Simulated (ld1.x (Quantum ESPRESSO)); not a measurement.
# Cerium: generating and testing an ultrasoft potential

Task: generate the file, and judge it by its errors in other configurations, its logarithmic derivatives, its ghosts and its cutoff.

The numbers are computed with ld1.x (Quantum ESPRESSO) 7.5 (PBEsol, scalar-relativistic, spin-unpolarised reference atom).

### Step 1. Starting point

The settings as typed:

```json
{
 "element": "cerium (Ce, Z = 58)",
 "type": "ultrasoft",
 "frozen core": "[Kr]",
 "valence charge": "22",
 "reference configuration": "4d10 4f1 5s2 5p6 5d1 6s2 6p0",
 "partial waves": "5s (bound): rcut 2.40, rcutus 2.95 bohr; 6s (bound): rcut 2.40, rcutus 2.95 bohr; 5p (bound): rcut 2.70, rcutus 3.10 bohr; 6p (bound, empty): rcut 2.70, rcutus 3.10 bohr; 4d (bound): rcut 1.05, rcutus 1.35 bohr; 5d (bound): rcut 1.05, rcutus 1.35 bohr; 4f (bound): rcut 1.60, rcutus 1.90 bohr; 4f channel at 0.5 Ry: rcut 1.60, rcutus 1.90 bohr",
 "local potential": "all-electron potential smoothed inside 1.35 bohr (lloc = -1)",
 "core correction": "a·sin(br)/r model core inside 1.10 bohr",
 "augmentation charge": "PSQ, radius 0.80 bohr"
}
```

The nodes and maxima of the atom's own shells, from an earlier all-electron run, set the scale for the radii.

All-electron outer shells of the reference configuration (PBEsol, scalar-relativistic, ld1.x):

| shell | level (eV) | outermost node (bohr) | outermost maximum (bohr) |
| --- | --- | --- | --- |
| 4s | -280.60 | 0.33 | 0.59 |
| 4p | -210.81 | 0.33 | 0.62 |
| 4d | -110.40 | 0.31 | 0.66 |
| 5s | -40.61 | 0.75 | 1.37 |
| 5p | -23.22 | 0.81 | 1.55 |
| 4f | -5.42 | – | 0.71 |
| 6s | -3.77 | 1.82 | 3.72 |
| 5d | -3.07 | 0.92 | 2.18 |
| 6p | -1.33 | 2.15 | 4.84 |

### Step 2. The generation run

Ce.in

```
 &input
   title='Ce', zed=58., rel=1, dft='PBESOL', iswitch=3,
   config='[Xe] 4f1 5d1 6s2 6p0',
   nld=4, rlderiv=3.35, eminld=-10.0, emaxld=5.0, deld=0.04
 /
 &inputp
   pseudotype=3, tm=.true., lloc=-1, rcloc=1.35,
   nlcc=.true., rcore=1.10,
   which_augfun='PSQ', rmatch_augfun=0.80,
   file_pseudopw='Ce.UPF', file_wfcaegen='ae.wfc', file_wfcncgen='nc.wfc', file_beta='beta', file_chi='chi', file_wfcusgen='us.wfc'
 /
8
5S  1  0   2.00   0.00  2.40  2.95  0.0
6S  2  0   2.00   0.00  2.40  2.95  0.0
5P  2  1   6.00   0.00  2.70  3.10  0.0
6P  3  1   0.00   0.00  2.70  3.10  0.0
4D  3  2  10.00   0.00  1.05  1.35  0.0
5D  4  2   1.00   0.00  1.05  1.35  0.0
4F  4  3   1.00   0.00  1.60  1.90  0.0
4F  4  3   0.00   0.50  1.60  1.90  0.0
 &test
   configts(1)='4d10 4f1 5s2 5p6 5d1 6s2 6p0'
 /
```

On the command line:

```console
$ ld1.x < Ce.in > Ce.out
```

Output in Ce.out (without the banner and most projector matrices):

```text
     Program LD1 v.7.5
     --------------------------- All-electron run ----------------------------

     Ce
     scalar relativistic calculation

     atomic number is 58.00
     dft =PBESOL   lsd =0 sic =0 latt =0  beta=0.20 tr2=1.0E-14
     Exchange-correlation= PBESOL
                           (   1   4  10   8   0   0   0)
     mesh =1255 r(mesh) = 100.94310 a.u. xmin = -7.00 dx = 0.01250
     1 Ry =  13.60569312 eV, c = 137.03599908

     n l     nl                  e(Ry)          e(Ha)          e(eV)
     1 0     1S 1( 2.00)     -2958.5321     -1479.2660    -40252.8793
     2 0     2S 1( 2.00)      -473.7268      -236.8634     -6445.3818
     2 1     2P 1( 6.00)      -424.3235      -212.1617     -5773.2149
     3 0     3S 1( 2.00)      -101.9939       -50.9970     -1387.6982
     3 1     3P 1( 6.00)       -86.2843       -43.1422     -1173.9581
     4 0     4S 1( 2.00)       -20.6234       -10.3117      -280.5954
     4 1     4P 1( 6.00)       -15.4944        -7.7472      -210.8116
     3 2     3D 1(10.00)       -63.9573       -31.9787      -870.1839
     5 0     5S 1( 2.00)        -2.9850        -1.4925       -40.6124
     5 1     5P 1( 6.00)        -1.7070        -0.8535       -23.2247
     4 2     4D 1(10.00)        -8.1141        -4.0570      -110.3976
     4 3     4F 1( 1.00)        -0.3986        -0.1993        -5.4230
     5 2     5D 1( 1.00)        -0.2259        -0.1129        -3.0729
     6 0     6S 1( 2.00)        -0.2771        -0.1385        -3.7700
     6 1     6P 1( 0.00)        -0.0981        -0.0490        -1.3343

     final scf error:  4.6E-15 reached in  33 iterations

     Etot =  -17714.199227 Ry,   -8857.099613 Ha, -241013.958599 eV

     Ekin =   18774.876863 Ry,    9387.438431 Ha,  255445.213020 eV
     Encl =  -42917.060085 Ry,  -21458.530043 Ha, -583916.349258 eV
     Eh   =    6839.617506 Ry,    3419.808753 Ha,   93057.736867 eV
     Exc  =    -411.633511 Ry,    -205.816755 Ha,   -5600.559228 eV

     normalization and overlap integrals

     s(1S/1S) =  1.000000  <r> =   0.0246  <r2> =    0.0008  r(max) =   0.0158
     s(2S/2S) =  1.000000  <r> =   0.1052  <r2> =    0.0131  r(max) =   0.0887
     s(2P/2P) =  1.000000  <r> =   0.0924  <r2> =    0.0104  r(max) =   0.0717
     s(3S/3S) =  1.000000  <r> =   0.2788  <r2> =    0.0888  r(max) =   0.2534
     s(3P/3P) =  1.000000  <r> =   0.2768  <r2> =    0.0888  r(max) =   0.2502
     s(4S/4S) =  1.000000  <r> =   0.6375  <r2> =    0.4584  r(max) =   0.5928
     s(4P/4P) =  1.000000  <r> =   0.6750  <r2> =    0.5180  r(max) =   0.6154
     s(3D/3D) =  1.000000  <r> =   0.2537  <r2> =    0.0758  r(max) =   0.2049
     s(5S/5S) =  1.000000  <r> =   1.5165  <r2> =    2.5839  r(max) =   1.3697
     s(5P/5P) =  1.000000  <r> =   1.7596  <r2> =    3.5105  r(max) =   1.5520
     s(4D/4D) =  1.000000  <r> =   0.7445  <r2> =    0.6428  r(max) =   0.6551
     s(4F/4F) =  1.000000  <r> =   1.1046  <r2> =    1.6254  r(max) =   0.7061
     s(5D/5D) =  1.000000  <r> =   2.9501  <r2> =   10.5232  r(max) =   2.1751
     s(6S/6S) =  1.000000  <r> =   4.3238  <r2> =   21.1457  r(max) =   3.7231
     s(6P/6P) =  1.000000  <r> =   5.8520  <r2> =   39.2808  r(max) =   4.8407

     ------------------------ End of All-electron run ------------------------

     --------------------- Generating US pseudopotential ---------------------

      Generating local potential from pseudized AE potential:
      Matching radius rcloc =   1.3500

      Local pseudo, rcloc= 1.336 Estimated cut-off energy=    13.79 Ry

      Computing core charge for nlcc:

       r > 1.11 : true rho core
       r < 1.11 : rho core = a sin(br)/r    a=   5.47  b=   2.51

      Integrated core pseudo-charge :   2.89
      Wfc-us  5S rcutus= 2.973  Estimated cut-off energy=     6.59 Ry
      Wfc-us  6S rcutus= 2.973  Estimated cut-off energy=    13.42 Ry
      Wfc-us  5P rcutus= 3.125  Estimated cut-off energy=     8.96 Ry
      Wfc-us  6P rcutus= 3.125  Estimated cut-off energy=    16.76 Ry
      Wfc-us  4D rcutus= 1.336  Estimated cut-off energy=    69.34 Ry
      Wfc-us  5D rcutus= 1.336  Estimated cut-off energy=    56.06 Ry
      Wfc-us  4F rcutus= 1.896  Estimated cut-off energy=    44.47 Ry
      Wfc-us  4F rcutus= 1.896  Estimated cut-off energy=    72.94 Ry

     Q pseudized with Bessel functions
     Expected ecutrho=     862.1854 due to l1=  3   l2=  3

     ------------------- End of pseudopotential generation -------------------

     [... the all-electron block is printed once more ...]


     Computing logarithmic derivative in   3.34788
     Computing logarithmic derivative in   3.34788
     Computing the partial wave expansion
     R is outside the sphere for l=    0 j= 0.00
     R is outside the sphere for l=    0 j= 0.00
     R is outside the sphere for l=    1 j= 0.00
     R is outside the sphere for l=    1 j= 0.00
     R is outside the sphere for l=    2 j= 0.00
     R is outside the sphere for l=    2 j= 0.00
     R is outside the sphere for l=    3 j= 0.00
     R is outside the sphere for l=    3 j= 0.00

     ---------------------- Testing the pseudopotential ----------------------

     Ce
     scalar relativistic calculation

     atomic number is 58.00   valence charge is 22.00
     dft =PBESOL   lsd =0 sic =0 latt =0  beta=0.20 tr2=1.0E-14
     mesh =1255 r(mesh) = 100.94310 xmin = -7.00 dx = 0.01250

     n l     nl             e AE (Ry)        e PS (Ry)    De AE-PS (Ry)
     3 2     4D   1(10.00)       -8.11408       -8.11406       -0.00001
     4 3     4F   1( 1.00)       -0.39859       -0.39857       -0.00002
     1 0     5S   1( 2.00)       -2.98496       -2.98495       -0.00001
     2 1     5P   1( 6.00)       -1.70699       -1.70695       -0.00004
     4 2     5D   1( 1.00)       -0.22586       -0.22582       -0.00003
     2 0     6S   1( 2.00)       -0.27709       -0.27709       -0.00000
     3 1     6P   1( 0.00)       -0.09807       -0.09819        0.00012

     eps = 7.4E-16  iter = 18

     Etot =  -17714.199227 Ry,   -8857.099613 Ha, -241013.958599 eV
     Etotps =  -422.366027 Ry,    -211.183013 Ha,   -5746.582547 eV

     Ekin =      82.986735 Ry,      41.493367 Ha,    1129.092047 eV
     Encl =    -875.872492 Ry,    -437.936246 Ha,  -11916.852343 eV
     Ehrt =     328.222731 Ry,     164.111366 Ha,    4465.697754 eV
     Ecxc =     -40.020879 Ry,     -20.010439 Ha,    -544.511796 eV
     (Ecc =      -3.722284 Ry,      -1.861142 Ha,     -50.644256 eV)
     Epseu=      82.317878 Ry,      41.158939 Ha,    1119.991792 eV

     ---------------------- End of pseudopotential test ----------------------
```

Wall time 3.5 s (1 thread of Neoverse-V1, shared host). This counts the later configuration tests of the new file too.

All-electron and pseudo partial waves u(r) = r·R(r), from the program's wave files:

```tsv
r (bohr)	6p AE	6p PS	5d AE	5d PS
0.155	0.0598	0.0223	0.1775	-0.0018
0.310	0.0060	0.0856	-0.0232	-0.0114
0.465	-0.1084	0.1800	-0.2409	-0.0261
0.620	-0.0958	0.2906	-0.2638	-0.0294
0.775	-0.0092	0.4005	-0.1524	-0.0001
0.930	0.0850	0.4931	0.0092	0.0741
1.085	0.1546	0.5547	0.1713	0.1865
1.240	0.1914	0.5770	0.3118	0.3125
1.395	0.1978	0.5576	0.4233	0.4233
1.550	0.1803	0.5002	0.5060	0.5060
1.705	0.1457	0.4130	0.5629	0.5629
1.860	0.1002	0.3076	0.5984	0.5984
2.015	0.0486	0.1958	0.6167	0.6167
2.170	-0.0054	0.0883	0.6218	0.6218
2.325	-0.0592	-0.0074	0.6171	0.6171
2.480	-0.1112	-0.0875	0.6054	0.6054
2.635	-0.1603	-0.1522	0.5887	0.5887
2.790	-0.2058	-0.2042	0.5689	0.5689
2.945	-0.2475	-0.2474	0.5470	0.5470
3.100	-0.2851	-0.2851	0.5240	0.5240
3.255	-0.3188	-0.3188	0.5004	0.5004
3.410	-0.3485	-0.3485	0.4768	0.4768
3.565	-0.3744	-0.3744	0.4534	0.4534
3.720	-0.3967	-0.3967	0.4303	0.4303
3.875	-0.4154	-0.4154	0.4077	0.4077
4.030	-0.4308	-0.4308	0.3857	0.3857
```

### Step 3. Transferability test

Ce.test.in

```
 &input
   title='Ce', zed=58., rel=1, dft='PBESOL', iswitch=2,
   config='[Xe] 4f1 5d1 6s2 6p0'
 /
 &test
   file_pseudo='Ce.UPF', nconf=8,
   configts(1)='4d10 4f1 5s2 5p6 5d1 6s2 6p0',
   configts(2)='4d10 4f1 5s2 5p6 5d1 6s1 6p0',
   configts(3)='4d10 4f1 5s2 5p6 5d1 6s0 6p0',
   configts(4)='4d10 4f1 5s2 5p6 5d0 6s0 6p0',
   configts(5)='4d10 4f0 5s2 5p6 5d2 6s1 6p0',
   configts(6)='4d10 4f1 5s2 5p6 5d0 6s2 6p1',
   configts(7)='4d10 4f0 5s2 5p6 5d2 6s2 6p0',
   configts(8)='4d10 4f0 5s2 5p6 5d1 6s2 6p0'
 /
```

On the command line:

```console
$ ld1.x < Ce.test.in > Ce.test.out
```

Ce.test.out, the pseudopotential blocks, each with the warnings that came before it:

```text
     ---------------------- Testing the pseudopotential ----------------------

     Ce
     scalar relativistic calculation

     atomic number is 58.00   valence charge is 22.00
     dft =PBESOL   lsd =0 sic =0 latt =0  beta=0.20 tr2=1.0E-14
     mesh =1255 r(mesh) = 100.94310 xmin = -7.00 dx = 0.01250

     n l     nl             e AE (Ry)        e PS (Ry)    De AE-PS (Ry)
     3 2     4D   1(10.00)       -8.11408       -8.11406       -0.00001
     4 3     4F   1( 1.00)       -0.39859       -0.39857       -0.00002
     1 0     5S   1( 2.00)       -2.98496       -2.98495       -0.00001
     2 1     5P   1( 6.00)       -1.70699       -1.70695       -0.00004
     4 2     5D   1( 1.00)       -0.22586       -0.22582       -0.00003
     2 0     6S   1( 2.00)       -0.27709       -0.27709       -0.00000
     3 1     6P   1( 0.00)       -0.09807       -0.09819        0.00012

     eps = 7.7E-15  iter = 23

     Etot =  -17714.199227 Ry,   -8857.099613 Ha, -241013.958600 eV
     Etotps =  -422.366026 Ry,    -211.183013 Ha,   -5746.582540 eV

     Ekin =      82.986730 Ry,      41.493365 Ha,    1129.091987 eV
     Encl =    -875.872483 Ry,    -437.936241 Ha,  -11916.852213 eV
     Ehrt =     328.222725 Ry,     164.111362 Ha,    4465.697669 eV
     Ecxc =     -40.020878 Ry,     -20.010439 Ha,    -544.511786 eV
     (Ecc =      -3.722284 Ry,      -1.861142 Ha,     -50.644256 eV)
     Epseu=      82.317879 Ry,      41.158940 Ha,    1119.991804 eV

     ---------------------- End of pseudopotential test ----------------------

     ---------------------- Testing the pseudopotential ----------------------

     Ce
     scalar relativistic calculation

     atomic number is 58.00   valence charge is 22.00
     dft =PBESOL   lsd =0 sic =0 latt =0  beta=0.20 tr2=1.0E-14
     mesh =1255 r(mesh) = 100.94310 xmin = -7.00 dx = 0.01250

     n l     nl             e AE (Ry)        e PS (Ry)    De AE-PS (Ry)
     3 2     4D   1(10.00)       -8.55061       -8.55002       -0.00059
     4 3     4F   1( 1.00)       -0.83377       -0.83439        0.00062
     1 0     5S   1( 2.00)       -3.42029       -3.42175        0.00146
     2 1     5P   1( 6.00)       -2.14109       -2.14387        0.00278
     4 2     5D   1( 1.00)       -0.63096       -0.63161        0.00066
     2 0     6S   1( 1.00)       -0.62599       -0.62629        0.00030
     3 1     6P   1( 0.00)       -0.39981       -0.39724       -0.00256

     eps = 2.5E-15  iter = 19

     Etot =  -17713.750676 Ry,   -8856.875338 Ha, -241007.855756 eV
     Etotps =  -421.917235 Ry,    -210.958617 Ha,   -5740.476422 eV
     dEtot_ae =       0.448551 Ry
     dEtot_ps =       0.448791 Ry,   Delta E=      -0.000241 Ry

     Ekin =      81.963292 Ry,      40.981646 Ha,    1115.167401 eV
     Encl =    -866.248545 Ry,    -433.124273 Ha,  -11785.911872 eV
     Ehrt =     318.914455 Ry,     159.457227 Ha,    4339.052205 eV
     Ecxc =     -39.738436 Ry,     -19.869218 Ha,    -540.668967 eV
     (Ecc =      -3.722284 Ry,      -1.861142 Ha,     -50.644256 eV)
     Epseu=      83.191999 Ry,      41.596000 Ha,    1131.884812 eV

     ---------------------- End of pseudopotential test ----------------------

     Warning: n=3, l=1 expected 1 nodes, found 2
     ---------------------- Testing the pseudopotential ----------------------

     Ce
     scalar relativistic calculation

     atomic number is 58.00   valence charge is 22.00
     dft =PBESOL   lsd =0 sic =0 latt =0  beta=0.20 tr2=1.0E-14
     mesh =1255 r(mesh) = 100.94310 xmin = -7.00 dx = 0.01250

     n l     nl             e AE (Ry)        e PS (Ry)    De AE-PS (Ry)
     3 2     4D   1(10.00)       -9.05908       -9.06443        0.00535  !
     4 3     4F   1( 1.00)       -1.33911       -1.34496        0.00584  !
     1 0     5S   1( 2.00)       -3.92501       -3.92941        0.00441
     2 1     5P   1( 6.00)       -2.64163       -2.64892        0.00729  !
     4 2     5D   1( 1.00)       -1.08906       -1.09056        0.00150
     2 0     6S   1( 0.00)       -1.00138       -1.00108       -0.00029
     3 1     6P   1( 0.00)       -0.72863       -0.91817        0.18954  !

     eps = 4.7E-15  iter = 27

     Etot =  -17712.939444 Ry,   -8856.469722 Ha, -240996.818376 eV
     Etotps =  -421.105690 Ry,    -210.552845 Ha,   -5729.434790 eV
     dEtot_ae =       1.259783 Ry
     dEtot_ps =       1.260336 Ry,   Delta E=      -0.000553 Ry

     Ekin =      79.822363 Ry,      39.911182 Ha,    1086.038581 eV
     Encl =    -854.850736 Ry,    -427.425368 Ha,  -11630.836778 eV
     Ehrt =     308.474956 Ry,     154.237478 Ha,    4197.015591 eV
     Ecxc =     -39.439482 Ry,     -19.719741 Ha,    -536.601490 eV
     (Ecc =      -3.722284 Ry,      -1.861142 Ha,     -50.644256 eV)
     Epseu=      84.887208 Ry,      42.443604 Ha,    1154.949305 eV

     ---------------------- End of pseudopotential test ----------------------

     Warning: n=1, l=0 expected 0 nodes, found 1
     Warning: n=2, l=1 expected 0 nodes, found 1
     Warning: n=3, l=2 expected 0 nodes, found 1
     ---------------------- Testing the pseudopotential ----------------------

     Ce
     scalar relativistic calculation

     atomic number is 58.00   valence charge is 22.00
     dft =PBESOL   lsd =0 sic =0 latt =0  beta=0.20 tr2=1.0E-14
     mesh =1255 r(mesh) = 100.94310 xmin = -7.00 dx = 0.01250

     n l     nl             e AE (Ry)        e PS (Ry)    De AE-PS (Ry)
     3 2     4D   1(10.00)       -9.84217       -9.97734        0.13517  !
     4 3     4F   1( 1.00)       -2.10925       -2.21380        0.10455  !
     1 0     5S   1( 2.00)       -4.68301       -4.74383        0.06083  !
     2 1     5P   1( 6.00)       -3.37682       -3.41336        0.03655  !
     4 2     5D   1( 0.00)       -1.73585       -1.76780        0.03195  !
     2 0     6S   1( 0.00)       -1.50786       -1.51001        0.00215
     3 1     6P   1( 0.00)       -1.17120       -1.52256        0.35136  !

     eps = 3.6E-15  iter = 21

     Etot =  -17711.532899 Ry,   -8855.766449 Ha, -240977.681355 eV
     Etotps =  -419.682341 Ry,    -209.841170 Ha,   -5710.069139 eV
     dEtot_ae =       2.666328 Ry
     dEtot_ps =       2.683685 Ry,   Delta E=      -0.017357 Ry

     Ekin =      77.839804 Ry,      38.919902 Ha,    1059.064484 eV
     Encl =    -834.832112 Ry,    -417.416056 Ha,  -11358.469531 eV
     Ehrt =     291.688078 Ry,     145.844039 Ha,    3968.618481 eV
     Ecxc =     -38.638288 Ry,     -19.319144 Ha,    -525.700688 eV
     (Ecc =      -3.722284 Ry,      -1.861142 Ha,     -50.644256 eV)
     Epseu=      84.260177 Ry,      42.130089 Ha,    1146.418115 eV

     ---------------------- End of pseudopotential test ----------------------
```

4 tests gave no usable energy difference (4d10 4f0 5s2 5p6 5d2 6s1 6p0; 4d10 4f1 5s2 5p6 5d0 6s2 6p1; 4d10 4f0 5s2 5p6 5d2 6s2 6p0; 4d10 4f0 5s2 5p6 5d1 6s2 6p0); the test run stopped with "negative rho".

Energies count from the reference configuration 4d10 4f1 5s2 5p6 5d1 6s2 6p0; the error is all-electron less pseudo. A star marks tests that logged a warning. The frozen-core shift comes from a second all-electron run, not shown, with the core orbitals held at their reference shape; it is that run's ΔE less the relaxed one.

```tsv
valence configuration	charge	ΔE all-electron (eV)	error AE − PS (meV)	frozen-core shift (meV)
4d10 4f1 5s2 5p6 5d1 6s1 6p0	+1	6.103	-3.3	+1.0
4d10 4f1 5s2 5p6 5d1 6s0 6p0 *	+2	17.140	-7.5	+2.6
4d10 4f1 5s2 5p6 5d0 6s0 6p0 *	+3	36.277	-236	+2.1
```

### Step 4. Scattering by logarithmic derivatives

Taken from the files of the generation run. The phase is arctan(r·u′/u) with u = r·R, unwrapped, with energies in Ry. A pole is an energy at which the radial function vanishes at the test radius. The pseudo phase is shifted by a multiple of π to meet the all-electron one at the reference energy. Levels narrower than the energy grid can be missing from the poles. Left out: s, p, where the overlap operator is not positive , so their phases aren't trusted. The last column is the largest difference on the grid between −1 and +1 Ry.

| channel | radius (bohr) | reference (Ry) | poles AE | poles PS | window around the reference with phases within 0.05 rad (Ry) | largest difference near zero (rad) |
| --- | --- | --- | --- | --- | --- | --- |
| d | 3.35 | -0.23 | 0.30, 4.60 | 0.30, 4.66 | the whole range | 0.000 |
| f | 3.35 | -0.40 | -0.36, 2.57 | -0.36, 2.54 | below 3.7 | 0.001 |

Phases (rad) along the scan:

```tsv
E (Ry)	f AE	f PS	d AE	d PS
-10.00	1.478	1.478	1.475	1.475
-9.52	1.476	1.476	1.473	1.473
-9.04	1.474	1.474	1.470	1.470
-8.56	1.471	1.471	1.468	1.468
-8.08	1.468	1.468	1.464	1.464
-7.60	1.465	1.465	1.461	1.461
-7.12	1.462	1.462	1.457	1.457
-6.64	1.458	1.458	1.453	1.453
-6.16	1.454	1.454	1.448	1.448
-5.68	1.450	1.450	1.443	1.443
-5.20	1.445	1.445	1.437	1.437
-4.72	1.439	1.439	1.430	1.430
-4.24	1.432	1.432	1.421	1.421
-3.76	1.425	1.425	1.411	1.411
-3.28	1.415	1.415	1.399	1.399
-2.80	1.404	1.404	1.383	1.383
-2.32	1.390	1.390	1.361	1.361
-1.84	1.372	1.372	1.329	1.329
-1.36	1.345	1.345	1.273	1.273
-0.88	1.300	1.300	1.138	1.138
-0.40	-1.173	-1.172	0.255	0.256
0.08	-1.915	-1.915	-1.438	-1.438
0.56	-2.134	-2.134	-1.661	-1.661
1.04	-3.003	-3.004	-1.791	-1.790
1.52	-4.270	-4.273	-1.986	-1.983
2.00	-4.575	-4.577	-2.655	-2.633
2.48	-4.696	-4.701	-4.075	-4.057
2.96	-4.779	-4.787	-4.456	-4.449
3.44	-4.865	-4.888	-4.584	-4.579
3.92	-5.016	-5.110	-4.651	-4.647
4.40	-5.596	-6.488	-4.696	-4.692
4.88	-7.262	-7.541	-4.733	-4.728
```

### Step 5. Cutoff and ghost test in a Bessel basis

This step uses the generator's waves and projectors in a separate script. Basis: spherical Bessel functions vanishing at 20 bohr, q² up to the cutoff; potential fixed at the reference.

No cutoffs are read. The overlap operator is not positive in s, p (lowest eigenvalue -0.598), so the test is not defined there. The ghost test is not conclusive.

### Step 6. What came out

| quantity | value |
| --- | --- |
| cutoffs | not determined |
| bound ghosts | not determined |
| largest test error (AE − PS) | -236 meV, for 4d10 4f1 5s2 5p6 5d0 6s0 6p0 (one of 2 tests with a warning) (4 tests unsolved) |
| largest phase difference near zero energy, channels read | 0.001 rad |
| lowest eigenvalue of the overlap (Bessel basis) | -0.598 (p) |
| density cutoff estimated by the generator | 862 Ry |

**Reading.** The overlap operator is not positive definite in s, p, so a plane-wave run would break down once the basis is large enough. The worst unpolarised test, 4d10 4f1 5s2 5p6 5d0 6s0 6p0, is off by 236 meV on 36.3 eV; by total energies transferability rates as poor. Freezing the core alone would shift it much less, so the error comes from the pseudisation. The test run broke off, so later configurations gave nothing; the verdict rests on few tests. No cutoffs are read. Ghosts could not be judged. Near zero energy the phases of the channels with partial waves that could be evaluated agree within 0.001 rad.
